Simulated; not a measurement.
**GeH₆O: search for a transition state**

Aim: find the saddle point of a four-centre ligand exchange that is to form Ge1–O7, H2–H6 and break Ge1–H2, H6–O7, prove it by its vibrations, and relax downhill on both sides to see what it joins.

Method: PBE0-D4, def2-SVP first, then def2-TZVP; program: unnamed code, Gaussian basis.

31 further runs of the same task are left out: 31 set aside as unsound or not needed.

### Step 1. Where the work starts

The guess: 8 atoms, charge 0, spin multiplicity 1.

Atoms are counted from 1 here; the program's logs count them from 0.

Bond lengths: Ge1–H3 1.515 Å, Ge1–H4 1.499 Å, Ge1–H5 1.498 Å, Ge1–O7 2.168 Å, O7–H8 0.966 Å. Angles: H3–Ge1–H4 107.4°, H3–Ge1–H5 106.9°, H3–Ge1–O7 91.2°, H4–Ge1–H5 118.0°, H4–Ge1–O7 114.0°, H5–Ge1–O7 115.3°, Ge1–O7–H8 133.5°.

Geometry (Å):

```xyz
8
charge 0, multiplicity 1
Ge   -0.0379    0.4267    0.7316
H    -0.8953    0.6479   -1.0556
H     0.9031   -0.3013    1.6698
H    -1.4217    0.2917    1.2915
H     0.5141    1.8073    0.5471
H    -0.4328   -0.1475   -1.3894
O     0.4055   -0.9696   -0.8670
H     0.9650   -1.7552   -0.9279
```

Distances that are to change: Ge1–O7 2.17 Å, H2–H6 0.98 Å, Ge1–H2 1.99 Å, H6–O7 1.29 Å.

### Step 2. Relaxing the guess with the reacting distances held

hold/in.yaml

```yaml
crystal:
  periodic: [false, false, false]
  atoms:
    - {symbol: Ge, position_ang: [-0.037900, 0.426700, 0.731600]}
    - {symbol: H, position_ang: [-0.895300, 0.647900, -1.055600]}
    - {symbol: H, position_ang: [0.903100, -0.301300, 1.669800]}
    - {symbol: H, position_ang: [-1.421700, 0.291700, 1.291500]}
    - {symbol: H, position_ang: [0.514100, 1.807300, 0.547100]}
    - {symbol: H, position_ang: [-0.432800, -0.147500, -1.389400]}
    - {symbol: O, position_ang: [0.405500, -0.969600, -0.867000]}
    - {symbol: H, position_ang: [0.965000, -1.755200, -0.927900]}
basis:
  gaussian: {orbitals: def2-SVP}
hamiltonian: {xc: pbe0, dispersion: d4}
relax: {f_tol: 0.08, max_steps: 120, escape_saddle: false, constraints: [{distance: [0, 6]}, {distance: [1, 5]}, {distance: [0, 1]}, {distance: [5, 6]}]}
```

No record of the launch command was kept for these runs.

After this run come: Saddle search in the small basis; Saddle search in triple zeta; Vibrations at the point found; Relaxing after a step of 0.30 Å one way along the mode; Relaxing after a step of 0.30 Å the other way along the mode.

Q: Predict the outcome of this session. Wanted: imaginary mode; barrier from the start side; barrier from the end side; energy of the step; pairs that change; zero-point energy at the saddle.

**Answer**, as computed:

```
                       quantity                                                     value
                 imaginary mode                                                1338i cm⁻¹
    barrier from the start side                                              190.8 kJ/mol
      barrier from the end side                                              183.9 kJ/mol
             energy of the step                                               +6.9 kJ/mol
              pairs that change  Ge1–O7 formed, H2–H6 formed, Ge1–H2 broken, H6–O7 broken
zero-point energy at the saddle                                                  1.359 eV
```

One imaginary mode, 1338i cm⁻¹, makes this a first-order saddle. The two relaxations end on the structures that were planned. At PBE0-D4/def2-TZVP the electronic barrier is 190.8 kJ/mol, about 77 kT at 298 K, and the step runs 6.9 kJ/mol uphill. With so stiff a mode tunnelling counts: Wigner's rough correction is a factor of 2.7 at 298 K. A step off the saddle overshot and began above it in energy, so the link to its end is likely but not proven. Lower complexes than these ends may exist.

Run times: 135 of the runs behind this (inputs of 2 to 8 atoms) needed 0.1 to 64 s of wall time each (median 1.7 s), on 2 threads (processor not recorded). For example: PBE0-D4/def2-TZVPP (7 runs, 2 to 8 atoms), 0.1 to 2.1 s each; PBE0-D4/def2-TZVP relaxation (4 runs, 2 to 6 atoms), 0.15 to 4 s each; PBE0-D4/def2-SVP (8 atoms), 20 s; PBE0-D4/def2-TZVP vibrational analysis (7 runs, 2 to 8 atoms), 0.2 to 64 s each; PBE0-D4/def2-TZVP (2 runs, 8 atoms), 47 to 63 s each. The times give a sense of scale, and aren't a controlled comparison. The program was a development build.
